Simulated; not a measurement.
# CuI: the cost of one run

Computed with an electronic-structure code (DFT PBE, scalar-relativistic, plane waves, PAW, unless a step's input says otherwise).

**1. The starting structure**

It takes space group P6_3mc (No. 186, hexagonal). The conventional cell has a = 4.310 Å, b = 4.310 Å, c = 7.090 Å, α = 90.00°, β = 90.00°, γ = 120.00°. Cu (site symmetry 3m) is surrounded by 4 I at 2.62 to 2.73 Å. I (site symmetry 3m) has 4 Cu at 2.62 to 2.73 Å as nearest neighbours.

As a file:

```cif
data_structure
_symmetry_space_group_name_H-M 'P 1'
_symmetry_Int_Tables_number 1
_cell_length_a 4.3100
_cell_length_b 4.3100
_cell_length_c 7.0900
_cell_angle_alpha 90.000
_cell_angle_beta 90.000
_cell_angle_gamma 120.000
_cell_volume 114.06
loop_
_atom_site_label
_atom_site_type_symbol
_atom_site_fract_x
_atom_site_fract_y
_atom_site_fract_z
_atom_site_occupancy
Cu1 Cu 0.33333 0.66667 0.00000 1
Cu2 Cu 0.66667 0.33333 0.50000 1
I1 I 0.33333 0.66667 0.38500 1
I2 I 0.66667 0.33333 0.88500 1
```

The structure comes from the Crystallography Open Database.

**2. The base run**

The input, input.yaml:

```yaml
crystal:
  lattice:
    - [4.31, 0.0, 0.0]
    - [-2.155, 3.7325694903, 0.0]
    - [0.0, 0.0, 7.09]
  atoms:
    - { symbol: Cu, position: [0.3333333333, 0.6666666667, 0.0], spin: 1.0 }
    - { symbol: Cu, position: [0.6666666667, 0.3333333333, 0.5], spin: 1.0 }
    - { symbol: I, position: [0.3333333333, 0.6666666667, 0.385] }
    - { symbol: I, position: [0.6666666667, 0.3333333333, 0.885] }
magnetization:
  spin_polarized: true
basis:
  ecutwfc: 500
  fft_grid_basis: typed
kpoints:
  mp_grid: { grid: [9, 9, 4] }
hamiltonian:
  xc: pbe
  pseudopotentials: { kind: paw }
scf:
  occupations: { method: gaussian, width: 0.05 }
output:
  forces: true
  stress: true
  eigenvalues: true
  bader: true
  write_density: true
  volumetric_format: npy
  populations: true
  elf: true
```

Launch:

```sh
$ dft run input.yaml --threads 2 --pin off --max-ram 4096MiB --backend cpu --events-out ev --progress --plain --runs-dir out
```

Q: Estimate wall time and peak memory on 2 threads of Arm Neoverse N1, shared host.

About 1.8 min, with a peak of 0.6 GiB.
